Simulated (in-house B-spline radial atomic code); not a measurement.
# Mc³⁺: ionisation energy by several methods

One table from this session's results is given with a row withheld; the runs are named, their logs left out.

The numbers are computed with in-house B-spline radial atomic code version 1 (non-relativistic, several functionals, spin-polarised; spherical all-electron atom at the radial basis limit), except any that are marked as measured or tabulated.

## What is computed

| Quantity | Value |
| --- | --- |
| element | moscovium (Z = 115) |
| charge | +3 |
| electrons | 112 |
| configuration | [Rn] 5f14 6d10 7s2 |
| nucleus | point |

Outer shells as boxes (Hund's rule):

[Rn] 5f14 6d10 7s2
```
[Rn] core
5f [↑↓][↑↓][↑↓][↑↓][↑↓][↑↓][↑↓]
6d [↑↓][↑↓][↑↓][↑↓][↑↓]
7s [↑↓]
```

Where spins are not typed, each open shell is filled with up spins first.

The configuration is taken from the isoelectronic series, and need not be the lowest at this charge.

The first run:

Settings, as recorded:

```ini
Z = 115
electrons = 112.0
configuration = [Rn] 5f14 6d10 7s2
hamiltonian = nr
method = hf,
spin_polarised = True
```

Steps of the session up to this table: fractional-occupation HF; revTPSS, a meta-GGA; B97-1, a global hybrid; OLYP, a GGA; LC-ωPBE, a range-separated hybrid; AM05, a GGA.

One table of the session follows, with a row left open; its other results are not shown here.

| method | ΔSCF (eV) |
| --- | --- |
| OLYP | 36.038 |
| AM05 | ? |
| revTPSS | 35.896 |
| B97-1 | 36.202 |
| LC-ωPBE | 35.680 |
| fractional-occupation HF | 34.101 |

Estimate the missing values for AM05.

The run gave: ΔSCF (eV): 36.295. In the column «ΔSCF (eV)» it is the highest.

Limits of these values: Relativistic terms that a run leaves out are large in so heavy an atom.

Timing: 6 timed runs behind this took 0.28 to 6.4 s of wall time each (median 0.5 s), on one thread (processor not recorded).
